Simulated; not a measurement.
**8 H2O + 1 Li + 1 OH in a periodic box: molecular dynamics**

Aim: see how the packed molecules move, order and perhaps react. The start is relaxed first. Runs: 300 steps of 0.5 fs under a Langevin thermostat at 500 K; 400 steps of 0.75 fs under a Nosé-Hoover thermostat at 500 K. The molecules were packed at random to 0.983 g/cm³.

Program: an electronic-structure code. Level of theory: DFT PBE+D3(BJ), plane waves, PAW, scalar-relativistic, no spin polarisation. These are calculated values, not measurements.

### Step 1. The structure to begin with

The cell holds 27 atoms (H17LiO9): a = 6.573 Å, b = 6.573 Å, c = 6.573 Å, α = 90.00°, β = 90.00°, γ = 90.00°.

Structure file:

```xyz
27
Lattice="6.5731 0.0000 0.0000 0.0000 6.5731 0.0000 0.0000 0.0000 6.5731" Properties=species:S:1:pos:R:3 pbc="T T T"
O     4.3250    3.7011    1.1748
H     4.2614    4.4503    0.5642
H     4.3061    2.9248    0.5959
O     3.4742    3.7659    4.9363
H     3.4042    4.7049    5.1631
H     3.1705    3.3087    5.7344
O     1.1665    1.6485    3.6922
H     1.4160    1.0339    2.9864
H     0.6363    2.3214    3.2403
O     5.0728    0.4674    6.4878
H     4.8585    1.3415    6.1297
H     5.1385   -0.0973    5.7037
O     1.3483    1.7864    0.5649
H     1.8784    2.2933    1.1976
H     1.9177    1.0397    0.3275
O     4.9782    0.8894    2.9062
H     5.9379    0.9991    2.9783
H     4.8525    0.4958    2.0302
O     6.2988    4.2985    4.4376
H     7.0297    3.8271    4.0114
H     6.0781    3.7465    5.2022
O     6.4270    5.7428    2.0878
H     6.3429    6.4706    1.4542
H     6.5162    4.9559    1.5303
Li    3.1098    5.7412    2.6812
O     1.4414    5.5704    5.3522
H     1.9907    6.3674    5.2045
```

### Step 2. Preparing the start

input.yaml

```yaml
accuracy: low
crystal:
  lattice:
    - [6.573138, 0.0, 0.0]
    - [0.0, 6.573138, 0.0]
    - [0.0, 0.0, 6.573138]
  atoms:
    - { symbol: O, position: [0.6579753, 0.5630701, 0.1787308] }
    - { symbol: H, position: [0.6483042, 0.6770458, 0.0858404] }
    - { symbol: H, position: [0.6551108, 0.4449659, 0.0906637] }
    - { symbol: O, position: [0.5285412, 0.5729156, 0.7509765] }
    - { symbol: H, position: [0.517897, 0.7157724, 0.7854906] }
    - { symbol: H, position: [0.4823426, 0.5033704, 0.8723922] }
    - { symbol: O, position: [0.1774607, 0.2507926, 0.5617048] }
    - { symbol: H, position: [0.2154242, 0.1572945, 0.4543294] }
    - { symbol: H, position: [0.0967994, 0.3531679, 0.4929613] }
    - { symbol: O, position: [0.7717416, 0.0711106, 0.9870155] }
    - { symbol: H, position: [0.7391376, 0.2040865, 0.9325454] }
    - { symbol: H, position: [0.7817397, -0.0148051, 0.8677211] }
    - { symbol: O, position: [0.2051303, 0.2717767, 0.0859473] }
    - { symbol: H, position: [0.2857684, 0.3488908, 0.1821945] }
    - { symbol: H, position: [0.2917483, 0.1581784, 0.0498177] }
    - { symbol: O, position: [0.7573602, 0.1353112, 0.4421347] }
    - { symbol: H, position: [0.9033533, 0.1519955, 0.4531008] }
    - { symbol: H, position: [0.7382353, 0.0754243, 0.3088665] }
    - { symbol: O, position: [0.9582573, 0.6539519, 0.6751067] }
    - { symbol: H, position: [1.0694626, 0.5822354, 0.6102784] }
    - { symbol: H, position: [0.9246829, 0.5699746, 0.791439] }
    - { symbol: O, position: [0.9777604, 0.8736782, 0.3176313] }
    - { symbol: H, position: [0.9649798, 0.9843941, 0.2212401] }
    - { symbol: H, position: [0.9913361, 0.7539551, 0.2328099] }
    - { symbol: Li, position: [0.4731083, 0.8734313, 0.4079048] }
    - { symbol: O, position: [0.2192909, 0.8474516, 0.8142566] }
    - { symbol: H, position: [0.3028476, 0.9686933, 0.7917873] }
basis:
  ecutwfc: 420.0
kpoints:
  mp_grid: { grid: [1, 1, 1] }
hamiltonian:
  xc: pbe
  dispersion: d3bj
scf:
  occupations: { method: fermi_dirac, width: 0.02 }
  lower_state_search: "off"
relax:
  f_tol: 0.3
  max_steps: 15
  adjacent_minimum: "off"
```

On the command line:

```bash
> dft run input.yaml --threads 1 --pin off --max-ram 3072MiB --backend cpu --events-out ev --progress --plain --runs-dir out
```

The program printed:

```text
Warning: RAYON_NUM_THREADS=1 ignored (pool sized by the plan → 1); use --threads N
Engine: dft, x86_64-unknown-linux-gnu
Pseudopotentials: kind: paw
Pseudopotential: O, paw, valence charge 6, recommended cutoff 420 eV (normal), O.paw
Pseudopotential: H, paw, valence charge 1, recommended cutoff 420 eV (normal), H.paw
Pseudopotential: Li, paw, valence charge 3, recommended cutoff 420 eV (normal), Li.paw
Functional definition: PBE
  parameter kappa = 0.804
  parameter beta = 0.06672455060314922
  exchange = pbe_x(kappa = kappa, mu = beta*pi^2/3)
  correlation = pbe_c(beta = beta)
Crystal: 27 atoms, lattice volume = 284.000 Å³
Basis set: ecut = 420 eV, 5497 PW (Γ), exchange–correlation on 90×90×90 points (8 copies of the dense FFT grid, shifted against one another)
Bands: 64, of which v1, the nominal top of the filled ones, is band 37 counted from 1 (36 counted from 0)
Symmetry: 1 space group operations
Space group: P1 (ITA 1), of the structure as read, at distance tolerance 6.6e-5 Å
k-points: 1
Non-local potential: O, projectors of the file, l = 0: 2, l = 1: 2, l = 2: 1
Non-local potential: H, projectors of the file, l = 0: 2, l = 1: 1
Non-local potential: Li, projectors of the file, l = 0: 3, l = 1: 2, l = 2: 1
PAW form: soft (Blöchl's): semilocal exchange-correlation on the pseudo side does not see the compensation charge
PAW one-centre angular grid: O, 110 points (default); XC on 64 Gauss nodes
PAW one-centre angular grid: H, 110 points (default); XC on 64 Gauss nodes
PAW one-centre angular grid: Li, 110 points (default); XC on 64 Gauss nodes
Initial density: superposition of atomic densities (neutral atoms: chi_scale 0, normalization atom), corrected by the library's trained network
Initial wavefunctions: pseudopotential atomic-orbital guess
Functional: x = pbe(κ = 0.804, μ = 0.2195149727645171), c = pbe(β = 0.06672455060314922)
SCF iter   1: F=—  HF=-5580.293732 eV  |F-HF|=—  |Δ(HF+E_count)|=         —  Δρ=9.65e-3  dr2=4.18e-1  ethr=1.77e-3  ⟨swp⟩=6.0  Hψ=298  notcnv=0  defer=5
preconditioner: auto → Resta (q_TF=auto, 2.180 Å⁻¹)  ε∞=2.6  [insulator: Δε(μ)=1.144 eV  Ē_g=13.117 eV  σ=0.020 eV  W_gap=1.00  n_scr=56 (ndim 8)  ℏωp=16.5 eV  f_vac=0.206  D(μ)=0.00/eV (n_scr^D=0)  ε∞_Penn≈2.6]
SCF iter   2: F=—  HF=-5580.236495 eV  |F-HF|=—  |Δ(HF+E_count)|=   5.72e-2  Δρ=1.33e-2  dr2=4.97e-1  ethr=5.65e-4  ⟨swp⟩=2.0  Hψ=110  notcnv=0  defer=19
SCF iter   3: F=—  HF=-5580.199437 eV  |F-HF|=—  |Δ(HF+E_count)|=   3.71e-2  Δρ=3.63e-3  dr2=8.10e-2  ethr=5.65e-4  ⟨swp⟩=2.0  Hψ=110  notcnv=0  defer=19
SCF iter   4: F=—  HF=-5580.180291 eV  |F-HF|=—  |Δ(HF+E_count)|=   1.91e-2  Δρ=2.39e-3  dr2=1.67e-2  ethr=1.09e-4  ⟨swp⟩=2.0  Hψ=56  notcnv=0  defer=19
SCF iter   5: F=—  HF=-5580.179784 eV  |F-HF|=—  |Δ(HF+E_count)|=   5.07e-4  Δρ=1.69e-3  dr2=9.48e-3  ethr=2.26e-5  ⟨swp⟩=2.0  Hψ=82  notcnv=0  defer=19
SCF iter   6: F=—  HF=-5580.179447 eV  |F-HF|=—  |Δ(HF+E_count)|=   3.37e-4  Δρ=4.22e-4  dr2=5.16e-4  ethr=1.28e-5  ⟨swp⟩=2.0  Hψ=55  notcnv=0  defer=19
SCF iter   7: F=—  HF=-5580.179452 eV  |F-HF|=—  |Δ(HF+E_count)|=   4.78e-6  Δρ=2.21e-4  dr2=1.52e-4  ethr=6.97e-7  ⟨swp⟩=2.0  Hψ=72  notcnv=0  defer=19
SCF iter   8: F=-5580.179451 eV  HF=-5580.179453 eV  |F-HF|=2.04e-6  |Δ(HF+E_count)|=   9.77e-7  Δρ=5.99e-5  dr2=8.19e-6  ethr=1.35e-7  ⟨swp⟩=3.0  Hψ=192  notcnv=0
WARN: dispersion: an atom stands within reach of a switch of its C6 between two reference coordination numbers of its element: through that C6 alone, e_disp changes by 0.025 eV or more while the distances to its neighbours run over a stretch of 0.05 Å that contains this geometry (sites counted from 0 in the run's list of atoms or, in a supercell that it derives, in that cell's: here a list of 27) — site 24 (Li): coordination number 0.818 (about 0.65 to 0.99 with every neighbour 0.05 Å farther or nearer), switch near 0.493 between the references 0.987 (weight 0.93) and 0.000 (weight 0.07), e_disp changing by some 0.05 eV. This is how the published method behaves, and the energy and the forces stay consistent. Where you compare this geometry's total energy with another's, compare their components.e_disp too, and, where the geometries are yours to choose, keep both on one side of the switch, which a site's coordination number tells: a relaxation that ends in reach of it can search the other side under relax.adjacent_minimum: search, except where no move that the cell, the constraints and the symmetry allow carries the atom there
SCF 1 converged in 8 iterations: F = -5580.179451 eV  dr2 = 8.19e-6
relax step   1: F+E_penalty+E_count = -5580.17945068 eV  Δ(F+E_penalty+E_count) = +0.000e0 eV  max|allowed force component| = 2.024e0 eV/Å  Δτ_max = 0.0000 Å  (8 SCF iters, dr2 threshold 1.00e-4 eV, accepted)
[... from here on, the SCF cycles and remarks between the steps are left out, and one step in 2 is shown ...]
relax step   2: F+E_penalty+E_count = -5581.94332671 eV  Δ(F+E_penalty+E_count) = -1.764e0 eV  max|allowed force component| = 1.847e0 eV/Å  Δτ_max = 0.1949 Å  (7 SCF iters, dr2 threshold 1.00e-4 eV, accepted)
relax step   4: F+E_penalty+E_count = -5583.79030559 eV  Δ(F+E_penalty+E_count) = -7.844e-1 eV  max|allowed force component| = 2.697e0 eV/Å  Δτ_max = 0.1949 Å  (6 SCF iters, dr2 threshold 1.00e-4 eV, accepted)
relax step   6: F+E_penalty+E_count = -5585.24142136 eV  Δ(F+E_penalty+E_count) = -6.773e-1 eV  max|allowed force component| = 1.787e0 eV/Å  Δτ_max = 0.1948 Å  (6 SCF iters, dr2 threshold 1.00e-4 eV, accepted)
relax step   8: F+E_penalty+E_count = -5586.34684215 eV  Δ(F+E_penalty+E_count) = -4.296e-1 eV  max|allowed force component| = 1.012e0 eV/Å  Δτ_max = 0.2000 Å  (7 SCF iters, dr2 threshold 1.00e-4 eV, accepted)
relax step  10: F+E_penalty+E_count = -5587.11144527 eV  Δ(F+E_penalty+E_count) = -3.570e-1 eV  max|allowed force component| = 1.276e0 eV/Å  Δτ_max = 0.1966 Å  (7 SCF iters, dr2 threshold 1.00e-4 eV, accepted)
relax step  12: F+E_penalty+E_count = -5587.59632735 eV  Δ(F+E_penalty+E_count) = -2.505e-1 eV  max|allowed force component| = 8.793e-1 eV/Å  Δτ_max = 0.2000 Å  (6 SCF iters, dr2 threshold 1.00e-4 eV, accepted)
relax step  14: F+E_penalty+E_count = -5587.98017723 eV  Δ(F+E_penalty+E_count) = -1.548e-1 eV  max|allowed force component| = 7.416e-1 eV/Å  Δτ_max = 0.2000 Å  (6 SCF iters, dr2 threshold 1.00e-4 eV, accepted)
relax step  15: F+E_penalty+E_count = -5588.13038609 eV  Δ(F+E_penalty+E_count) = -1.502e-1 eV  max|allowed force component| = 1.174e0 eV/Å  Δτ_max = 0.1946 Å  (9 SCF iters, accepted)
Step failed. What follows is not a result of the run: it is the report of the last solve that finished, which converged after 9 SCF iterations.
Free energy (F): -5588.130386 eV
Harris-Foulkes:  -5588.130386 eV  (|F-HF|=7.37e-9)
Internal energy: -5588.130386 eV  (E = F + TS)
E sigma→0 (E₀):  -5588.130386 eV
Fermi energy:    -0.127413 eV
--- Per-component energies (eV) ---
  E_band       = -769.038043
  E_kinetic    = 1829.876112
  E_local      = -5879.759588  (includes V_loc(G=0)·N_el)
  E_nonlocal   = 428.220169
  E_hartree    = 2126.161234
  E_xc         = -820.846555
  E_vxc        = -1049.008464  (∫ρ·V_xc dr)
  E_paw        = -1457.350196  (= ΣΔE_a)
  E_vpaw       = -350.690299  (= ΣTr[D̂ρ^β])
  E_aug_tail   = 0.002277  (compensation charges beyond the density's cutoff)
  E_ewald      = -1813.441019
  E_disp       = -0.992819  (pairwise vdW)
  E_smearing   = -0.000000  (= −TS)
  E_closure    = -0.000000  (closes the sum)
  Σ components = -5588.130386   (vs F -5588.130386, Δ=0.00e0)
--- Forces (eV/Å), atoms counted from 1 ---
  atom   1  O      0.26742389    -0.35931322    -0.01489101
  atom   2  H     -0.04193102     0.08251042     0.17548725
  atom   3  H     -0.25760438     0.37706691    -0.11331206
  atom   4  O      0.03923652     0.07595325    -0.06993303
  atom   5  H     -0.00704815     0.01410631    -0.03546916
  atom   6  H      0.04630320     0.00989845     0.05664239
  atom   7  O     -0.00261992    -0.04814481    -0.01017618
  atom   8  H     -0.08908349    -0.01141915     0.08313180
  atom   9  H     -0.04038268     0.01522932     0.04542887
  atom  10  O     -0.49057080    -0.79484470    -1.17390382
  atom  11  H     -0.12761942    -0.33901563     0.45257466
  atom  12  H      0.60259108     1.02841302     0.71572611
  atom  13  O     -0.08172860    -0.66328775    -0.03170430
  atom  14  H     -0.11188023    -0.05144536    -0.25404744
  atom  15  H      0.22295162     0.76406792     0.23500969
  atom  16  O      0.10987552     0.04917208    -0.05997047
  atom  17  H     -0.09012358    -0.00392717    -0.03666516
  atom  18  H     -0.03645839     0.02763188     0.07485407
  atom  19  O     -0.42318891    -0.10393088     0.38287630
  atom  20  H      0.07166046     0.08397474    -0.02773880
  atom  21  H      0.42095516     0.00198187    -0.45289037
  atom  22  O     -0.18087853    -0.23671009     0.04318727
  atom  23  H      0.11761112     0.09774581    -0.04718286
  atom  24  H      0.09293221     0.12276463     0.06299556
  atom  25  Li    -0.04553212    -0.02703280     0.03023781
  atom  26  O     -0.03600866     0.09202701     0.01060898
  atom  27  H      0.07109288    -0.20346561    -0.04089446
  max |Σ_I F_I| component: 2.52e-5 eV/Å
End of that report.
Error: geometry relaxation did not converge after 15 steps: max|allowed force component| = 1.17e0 eV/Å (threshold 3.0e-1). Raise `relax.max_steps` over both its present limit and 15, loosen `relax.f_tol`, or start from a geometry closer to equilibrium. Where this run's directory can be resumed (`checkpoint.write`), a resume goes on for up to `relax.max_steps` more
```

Run time: 19 s. Hardware: 1 thread of AMD EPYC 7R13 (Zen 3), shared host; peak memory 0.41 GiB.

Step by step:

```
step  energy from step 1 (eV/cell)  largest force component (eV/Å)
   1                        0.0000                          2.0239
   2                       -1.7639                          1.8475
   3                       -2.8264                          2.5440
   4                       -3.6109                          2.6969
   5                       -4.3847                          2.8641
   6                       -5.0620                          1.7868
   7                       -5.7378                          0.9687
   8                       -6.1674                          1.0115
   9                       -6.5750                          1.0461
  10                       -6.9320                          1.2765
  11                       -7.1664                          1.2322
  12                       -7.4169                          0.8793
  13                       -7.6459                          0.6522
  14                       -7.8007                          0.7416
  15                       -7.9509                          1.1739
```

Step 1 is the start. The run ended unconverged after 15 steps.

The atom that moved most is H3, by 1.78 Å.

### Step 3. Run 1

300 steps of 0.5 fs under a Langevin thermostat at 500 K, from the relaxed start. H is given a mass of 2.014 u.

input.yaml

```yaml
accuracy: low
crystal:
  lattice:
    - [6.573138, 0.0, 0.0]
    - [0.0, 6.573138, 0.0]
    - [0.0, 0.0, 6.573138]
  atoms:
    - { symbol: O, position: [0.61163053, 0.6851293, 0.25403115] }
    - { symbol: H, position: [0.60344672, 0.64494133, 0.10533779] }
    - { symbol: H, position: [0.70194803, 0.5854823, 0.31752248] }
    - { symbol: O, position: [0.58511353, 0.58779722, 0.86488162] }
    - { symbol: H, position: [0.48107883, 0.68321386, 0.79237207] }
    - { symbol: H, position: [0.50737525, 0.46238592, 0.88942588] }
    - { symbol: O, position: [-0.05068805, 0.21142781, 0.5768919] }
    - { symbol: H, position: [0.03740524, 0.13402499, 0.48270939] }
    - { symbol: H, position: [-0.00727599, 0.35665387, 0.57250663] }
    - { symbol: O, position: [0.85283435, 0.02946814, 0.96857646] }
    - { symbol: H, position: [0.89204709, 0.11331619, 0.84662701] }
    - { symbol: H, position: [0.78169082, -0.08989334, 0.90410333] }
    - { symbol: O, position: [0.33359847, 0.2882122, 0.05455848] }
    - { symbol: H, position: [0.41260835, 0.27099392, 0.1814239] }
    - { symbol: H, position: [0.29007574, 0.14818975, 0.02183326] }
    - { symbol: O, position: [0.60910468, 0.12575279, 0.34368439] }
    - { symbol: H, position: [0.71762401, 0.16773378, 0.44112043] }
    - { symbol: H, position: [0.68618337, 0.09320583, 0.21932441] }
    - { symbol: O, position: [0.99802989, 0.6198691, 0.59660165] }
    - { symbol: H, position: [1.12801165, 0.68922109, 0.65056321] }
    - { symbol: H, position: [0.8914718, 0.62571245, 0.70308401] }
    - { symbol: O, position: [1.1180753, 0.92672399, 0.29776933] }
    - { symbol: H, position: [1.0299263, 0.945105, 0.1775754] }
    - { symbol: H, position: [1.05426832, 0.81258362, 0.37221195] }
    - { symbol: Li, position: [0.43625287, 0.87405459, 0.40318995] }
    - { symbol: O, position: [0.33607252, 0.81550978, 0.66956227] }
    - { symbol: H, position: [0.29788639, 0.94131414, 0.73739897] }
basis:
  ecutwfc: 420.0
kpoints:
  mp_grid: { grid: [1, 1, 1] }
hamiltonian:
  xc: pbe
  dispersion: d3bj
scf:
  occupations: { method: fermi_dirac, width: 0.02 }
  lower_state_search: "off"
md:
  timestep: 0.5
  n_steps: 300
  ensemble: nvt_langevin
  temperature: 500.0
  initial_velocities: maxwell_boltzmann
  seed: 758346
  friction: 0.02
  masses: [{ species: H, mass: 2.014 }]
```

On the command line:

```bash
> dft run input.yaml --threads 1 --pin off --max-ram 3072MiB --backend cpu --events-out ev --progress --plain --runs-dir out
```

The program printed, cut to the lines that bear on the results:

```text
Warning: md: disabling space-group detection — thermal motion breaks the input geometry's symmetry, so no spatial operation reduces the k-mesh or symmetrises the density; time reversal is kept, so that k and −k are solved as one point where they differ and the mesh holds both, and exact [...]
Warning: RAYON_NUM_THREADS=1 ignored (pool sized by the plan → 1); use --threads N
[...]
[... 3 set-up lines as earlier in the session ...]
[...]
md step     2: t =     1.00 fs  T =   433.7 K  F+E_penalty+E_count = -5588.06512625 eV  E_kin = 1.513676 eV  (8 SCF iters)
[...]
md step     4: t =     2.00 fs  T =   369.4 K  F+E_penalty+E_count = -5587.86333804 eV  E_kin = 1.289203 eV  (8 SCF iters)
[...]
md step     6: t =     3.00 fs  T =   316.5 K  F+E_penalty+E_count = -5587.64977606 eV  E_kin = 1.104614 eV  (6 SCF iters)
[...]
md step     8: t =     4.00 fs  T =   297.5 K  F+E_penalty+E_count = -5587.53793798 eV  E_kin = 1.038132 eV  (6 SCF iters)
md step     9: t =     4.50 fs  T =   299.5 K  F+E_penalty+E_count = -5587.51422566 eV  E_kin = 1.045365 eV  (6 SCF iters)
md step    10: t =     5.00 fs  T =   310.5 K  F+E_penalty+E_count = -5587.49943489 eV  E_kin = 1.083794 eV  (8 SCF iters)
```

### Step 4. The log goes on: dynamics from the start

Output, continued, cut to the lines that bear on the results:

```text
md step    11: t =     5.50 fs  T =   304.8 K  F+E_penalty+E_count = -5587.47838498 eV  E_kin = 1.063639 eV  (6 SCF iters)
[...]
md step    28: t =    14.00 fs  T =   361.0 K  F+E_penalty+E_count = -5587.38264758 eV  E_kin = 1.259840 eV  (6 SCF iters)
[...]
md step    45: t =    22.50 fs  T =   263.5 K  F+E_penalty+E_count = -5586.80475726 eV  E_kin = 0.919682 eV  (5 SCF iters)
[...]
  atom   3  H     -0.14821909    -0.30020856    -0.77390233
  atom   4  O      0.47680327    -0.00218529     0.29578215
  atom   5  H      0.08650275     0.24579292     0.29565503
  atom   6  H      0.03810676    -0.37277113    -0.08944045
  atom   7  O     -0.96453880     0.52399391     1.21281032
  atom   8  H      1.15563716    -1.43883581    -1.61051687
[...]
--- MD trajectory: 300 steps, t = 0.0 → 150.0 fs ---
  final state: T = 512.1 K   F+E_penalty+E_count = -5586.85873502 eV   E_kin = 1.787073 eV
```

Wall time 4.5 min (1 thread of AMD EPYC 7R13 (Zen 3), shared host); peak memory 0.43 GiB.

[end of part 1 of 3]
